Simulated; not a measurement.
# La2Fe2Se2O3 (I4/mmm): the volume at zero pressure

Program: an electronic-structure code. Level of theory: DFT PBE+U (U_eff = 4 eV on Fe 3d), scalar-relativistic, plane waves, PAW. These are calculated values, not measurements.

## 1. Starting point

The structure is tetragonal, space group I4/mmm (No. 139). Conventional cell: a = 4.122 Å, b = 4.122 Å, c = 18.979 Å, α = 90.00°, β = 90.00°, γ = 90.00°. La (site symmetry 4mm) has 4 O at 2.39 Å as nearest neighbours. Fe (site symmetry mmm) has 2 O at 2.06 Å and 4 Se at 2.77 Å as nearest neighbours. Se (site symmetry 4mm) is surrounded by 4 Fe at 2.77 Å. O (site symmetry 4/mmm) has 4 Fe at 2.06 Å as nearest neighbours. O (site symmetry -4m2) is surrounded by 4 La at 2.39 Å.

As a file:

```cif
data_structure
_symmetry_space_group_name_H-M 'I4/mmm'
_symmetry_Int_Tables_number 139
_cell_length_a 4.1217
_cell_length_b 4.1217
_cell_length_c 18.9790
_cell_angle_alpha 90.000
_cell_angle_beta 90.000
_cell_angle_gamma 90.000
_cell_volume 322.42
loop_
_atom_site_label
_atom_site_type_symbol
_atom_site_symmetry_multiplicity
_atom_site_Wyckoff_symbol
_atom_site_fract_x
_atom_site_fract_y
_atom_site_fract_z
_atom_site_occupancy
La1 La 4 e 0.50000 0.50000 0.81367 1
Fe1 Fe 4 c 0.50000 0.00000 0.00000 1
Se1 Se 4 e 0.00000 0.00000 0.90215 1
O1 O 2 b 0.50000 0.50000 0.00000 1
O2 O 4 d 0.00000 0.50000 0.75000 1
```

The moments start at Fe 4.00 μB.

## 2. First run, at the start cell

Contents of input.yaml:

```yaml
crystal:
  lattice:
    - [-2.0608245057, 2.0608395062, 9.4894935136]
    - [2.0608245057, -2.0608395062, 9.4894935136]
    - [2.0608245057, 2.0608395062, -9.4894935136]
  atoms:
    - { symbol: La, position: [0.3136675, 0.3136675, 0.0] }
    - { symbol: La, position: [0.6863325, 0.6863325, 0.0] }
    - { symbol: Fe, position: [0.0, 0.5, 0.5], spin: 4.0 }
    - { symbol: Fe, position: [0.5, 0.0, 0.5], spin: 4.0 }
    - { symbol: Se, position: [0.902149, 0.902149, 0.0] }
    - { symbol: Se, position: [0.097851, 0.097851, 0.0] }
    - { symbol: O, position: [0.5, 0.5, 0.0] }
    - { symbol: O, position: [0.250001, 0.750001, 0.5] }
    - { symbol: O, position: [0.749999, 0.249999, 0.5] }
basis:
  ecutwfc: 420
  ecutrho_ratio: 4
kpoints:
  mp_grid: { grid: [5, 5, 5] }
hamiltonian:
  xc: pbe
  hubbard: { sites: [{ species: Fe, l: d, u_eff: 4.0 }] }
scf:
  occupations: { method: gaussian, width: 0.05 }
output:
  forces: true
  stress: true
  eigenvalues: true
  populations: true
  hubbard: { sites: [{ species: La, l: f }, { species: Fe, l: d }] }
magnetization:
  spin_polarized: true
```

Started as:

```
> dft run input.yaml --threads 8 --pin off --max-ram 22528MiB --backend cpu --events-out ev --progress --plain --runs-dir out
```

**Question.** How long does this run take on 8 threads of AMD EPYC 9B45 (Zen 5), shared host, and how much memory does it need?

About 19 s, with a peak of 2.8 GiB.
